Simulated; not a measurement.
# SrPb2: the cost of one run

Method: DFT PBEsol, scalar-relativistic, plane waves, PAW.

3 further runs of the same task are left out: 3 set aside as unsound or not needed. Runs told in other sessions of the task aren't counted.

## Step 1: The structure to begin with

It takes space group I4/mmm (No. 139, tetragonal). The conventional cell has a = 4.050 Å, b = 4.050 Å, c = 6.744 Å, α = 90.00°, β = 90.00°, γ = 90.00°. Around Sr (site symmetry 4/mmm) lie 10 C at 2.74 to 2.93 Å. C (site symmetry 4mm) is surrounded by 1 C at 1.26 Å.

As a file:

```cif
data_structure
_symmetry_space_group_name_H-M 'I4/mmm'
_symmetry_Int_Tables_number 139
_cell_length_a 4.0500
_cell_length_b 4.0500
_cell_length_c 6.7443
_cell_angle_alpha 90.000
_cell_angle_beta 90.000
_cell_angle_gamma 90.000
_cell_volume 110.62
loop_
_atom_site_label
_atom_site_type_symbol
_atom_site_symmetry_multiplicity
_atom_site_Wyckoff_symbol
_atom_site_fract_x
_atom_site_fract_y
_atom_site_fract_z
_atom_site_occupancy
Sr1 Sr 2 a 0.00000 0.00000 0.00000 1
C1 C 4 e 0.00000 0.00000 0.40658 1
```

It is the result of an earlier relaxation at this level (volume 18.44 Å³/atom; gap on the mesh: 1.42 eV).

## Step 2: C → Pb: the starting cell

The start of SrPb2: fractional positions of relaxed SrC2, cell scaled by 1.258, a guess from tabulated radii.

## Step 3: Probe: one point at the start (SrPb2)

input.yaml reads:

```yaml
crystal:
  lattice:
    - [-2.5466413155, 2.5466413155, 4.2407703745]
    - [2.5466413155, -2.5466413155, 4.2407703745]
    - [2.5466413155, 2.5466413155, -4.2407703745]
  atoms:
    - { symbol: Sr, position: [0.0, 0.0, 0.0] }
    - { symbol: Pb, position: [0.4065837144, 0.4065837144, 0.0] }
    - { symbol: Pb, position: [0.5934162856, 0.5934162856, 0.0] }
basis:
  ecutwfc: 420
kpoints:
  mp_grid: { grid: [6, 6, 6] }
hamiltonian:
  xc: pbesol
scf:
  occupations: { method: gaussian, width: 0.1 }
output:
  forces: true
  stress: true
  eigenvalues: true
```

Command:

```bash
> dft run input.yaml --threads 1 --pin off --max-ram 2560MiB --backend cpu --events-out ev --progress --plain --runs-dir out
```

Q: Estimate wall time and peak memory on 1 thread of Arm Neoverse V1, shared host.

About 8.5 s, with a peak of 0.39 GiB.
